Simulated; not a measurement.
**CdRe3: one candidate structure**

Aim: relax CdRe3 from this start, A15 type (Pm-3n, No. 223), and see where it ends.

Computed with an electronic-structure code (DFT PBE, scalar-relativistic, plane waves, PAW, unless a step's input says otherwise).

### 1 The structure to begin with

Symmetry: Pm-3n, No. 223, cubic system. Conventional cell: a = 5.177 Å, b = 5.177 Å, c = 5.177 Å, α = 90.00°, β = 90.00°, γ = 90.00°. Cd (site symmetry m-3) has 12 Re at 2.89 Å as nearest neighbours. Re (site symmetry -4m2) is surrounded by 2 Re at 2.59 Å and 4 Cd at 2.89 Å.

Coordinates:

```
CELL_PARAMETERS angstrom
5.17679 0.00000 0.00000
0.00000 5.17679 0.00000
0.00000 0.00000 5.17679
ATOMIC_POSITIONS crystal
Cd 0.00000 0.00000 0.00000
Cd 0.50000 0.50000 0.50000
Re 0.00000 0.50000 0.25000
Re 0.00000 0.50000 0.75000
Re 0.25000 0.00000 0.50000
Re 0.75000 0.00000 0.50000
Re 0.50000 0.75000 0.00000
Re 0.50000 0.25000 0.00000
```

This is candidate A: A15 type (Pm-3n, No. 223).

### 2 A first look at the start (candidate A)

File input.yaml:

```yaml
crystal:
  lattice:
    - [5.1767857798, 0.0, 0.0]
    - [0.0, 5.1767857798, 0.0]
    - [0.0, 0.0, 5.1767857798]
  atoms:
    - { symbol: Cd, position: [0.0, 0.0, 0.0] }
    - { symbol: Cd, position: [0.5, 0.5, 0.5] }
    - { symbol: Re, position: [0.0, 0.5, 0.25] }
    - { symbol: Re, position: [0.0, 0.5, 0.75] }
    - { symbol: Re, position: [0.25, 0.0, 0.5] }
    - { symbol: Re, position: [0.75, 0.0, 0.5] }
    - { symbol: Re, position: [0.5, 0.75, 0.0] }
    - { symbol: Re, position: [0.5, 0.25, 0.0] }
basis:
  ecutwfc: 420
kpoints:
  mp_grid: { grid: [4, 4, 4] }
hamiltonian:
  xc: pbe
scf:
  occupations: { method: gaussian, width: 0.1 }
  lower_state_search: "off"
output:
  forces: true
  stress: true
  eigenvalues: true
```

The run is started by

```
dft run input.yaml --threads 1 --pin off --max-ram 2560MiB --backend cpu --events-out ev --progress --plain --runs-dir out
```

Standard output, shortened:

```text
Warning: RAYON_NUM_THREADS=1 ignored (pool sized by the plan → 1); use --threads N
[...]
Pseudopotentials: kind: paw
Pseudopotential: Cd, paw, valence charge 20, recommended cutoff 420 eV (normal), Cd.paw
Pseudopotential: Re, paw, valence charge 15, recommended cutoff 420 eV (normal), Re.paw
Functional definition: PBE
[...]
Crystal: 8 atoms, lattice volume = 138.733 Å³
Basis set: ecut = 420 eV, 2721 PW (Γ), exchange–correlation on 72×72×72 points (8 copies of the dense FFT grid, shifted against one another)
Bands: 78, of which v1, the nominal top of the filled ones, is band 65 counted from 1 (64 counted from 0)
Symmetry: 48 space group operations
Space group: Pm-3n (ITA 223), of the structure as read, at distance tolerance 5.2e-5 Å
[...]
Entropy (-TS):   -0.009500 eV (-1.187 meV/atom)
Fermi energy:    19.899214 eV
[...]
--- Forces (eV/Å), atoms counted from 1 ---
  atom   1  Cd     0.00000000     0.00000000     0.00000000
  atom   2  Cd     0.00000000    -0.00000000     0.00000000
  atom   3  Re     0.00000000     0.00000000    -0.00000000
  atom   4  Re     0.00000000    -0.00000000    -0.00000000
  atom   5  Re     0.00000000     0.00000000     0.00000000
  atom   6  Re    -0.00000000    -0.00000000     0.00000000
  atom   7  Re    -0.00000000    -0.00000000     0.00000000
  atom   8  Re     0.00000000    -0.00000000    -0.00000000
[...]
--- Stress (GPa, compression-positive) ---
      -19.101924       0.000000       0.000000
        0.000000     -19.101924       0.000000
       -0.000000       0.000000     -19.101924
  P = ⅓ Tr σ = -19.1019 GPa (-191.019 kbar)
--- Band table (eV; the first three rows and the last of 10) ---
[...]
```

Run time: 2.6 s. Hardware: 1 thread of Intel Xeon 6975P-C (Granite Rapids), shared host; peak memory 0.47 GiB.

Read-out: pressure -19.1 GPa, largest force 0.00 eV/Å, gap on this mesh none (metal). With stress or forces this large, a rough relaxation on a coarse mesh goes ahead of the careful one.

(Part 1 of 4 ends here.)
